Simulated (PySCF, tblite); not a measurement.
# C4H5F2SSe radical: geometry, infrared bands and EPR parameters

Wanted: the infrared bands and EPR parameters of C4H5F2SSe radical (`[CH2]C(=S)[C@H]([SeH])C(F)F`), by calculation.

Programs: tblite 0.8.0 and PySCF 2.14.0, with density-fitted response routines of our own. Each step states its level of theory. These are calculated values for one molecule in the gas phase, unless marked as measured. Atoms are numbered from 0 throughout.

## 1. Starting geometry

13 atoms, charge 0, multiplicity 2; geometry from: force field or distance geometry start.

Bonds of the start (Å): C0–C1 1.50, C1–S2 1.45, C1–C3 1.47, C3–Se4 1.92, C3–C5 1.53, C5–F6 1.39, C5–F7 1.38, C0–H8 1.10, C0–H9 1.08, C3–H10 1.12, Se4–H11 1.56, C5–H12 1.11.

## 2. Relaxing the molecule with GFN2-xTB

Job settings and geometry (Å):

```
{"job": {"kind": "relax", "xc": "GFN2-xTB", "basis": "xTB"}, "charge": 0, "multiplicity": 2}
C      2.021100    -0.619300     0.792700
C      0.530200    -0.673800     0.634200
S     -0.200000    -1.630600     1.447800
C     -0.245700     0.177300    -0.284300
Se     0.089400     2.059600    -0.091800
C     -1.719100    -0.194700    -0.138600
F     -2.416700     0.626700    -1.019700
F     -1.890900    -1.474000    -0.620900
H      2.362400     0.382600     1.104200
H      2.457300    -0.920000    -0.152700
H      0.061200    -0.110500    -1.324700
H      0.995400     2.491800    -1.279400
H     -2.048900    -0.114700     0.915300
```

Command:

```bash
> OMP_NUM_THREADS=1 python probes_run.py task.json out
```

This one command runs all jobs of the session in turn.

**Question.** This job is followed by: GFN2-xTB harmonic vibrations, gas phase; UKS B3LYP, def2-TZVP-core on Se, pcH-1 on C F H S, non-relativistic, mean-field spin-orbit, GIAO. What will the session give for the following? strongest single infrared mode (GFN2-xTB); zero-point energy (GFN2-xTB); g(iso) (B3LYP); ⟨S²⟩; largest a(iso) (averaged by class); potential on the surface of density 0.002 e/bohr³, 1st and 99th percentile.

**Answer**, as computed:

| quantity | value |
| --- | --- |
| strongest single infrared mode (GFN2-xTB) | 2031 cm⁻¹, 304 km/mol |
| zero-point energy (GFN2-xTB) | 48.5 kcal/mol |
| g(iso) (B3LYP) | 2.02959 |
| ⟨S²⟩ | 0.754 (exact 0.75) |
| largest a(iso) (averaged by class) | 77Se on Se4, 58.2 MHz |
| potential on the surface of density 0.002 e/bohr³, 1st and 99th percentile | -0.77 V and 1.40 V |

Over 168 steps the energy fell by 3.287 eV; of the close pairs, C1–S2 changed most, 1.453 to 1.740 Å. The frame itself reshapes: S2···Se4 goes from 4.01 to 2.92 Å. No mode is imaginary among the 33: a minimum at this level. The strongest single mode, at 2031 cm⁻¹, moves mainly H11. GFN2-xTB is a fitted tight-binding method: band positions and strengths are rough. Its intensities can rank the bands wrongly. S2 carries the largest spin population, 0.75 e. The isotropic g lies 27.3 ppt above the free-electron value. The hyperfine terms hold no scalar relativity, which the heavier nuclei need. These values are for one conformer; the search (at its own cheap level) found 2 more, at 0.34, 2.29 kcal/mol, and measured spectra average over such forms.

Wall time of the runs with 13 atoms in the input: PySCF, 3.9 min. They ran on one thread of Arm Neoverse V1. The hosts were shared with other jobs.
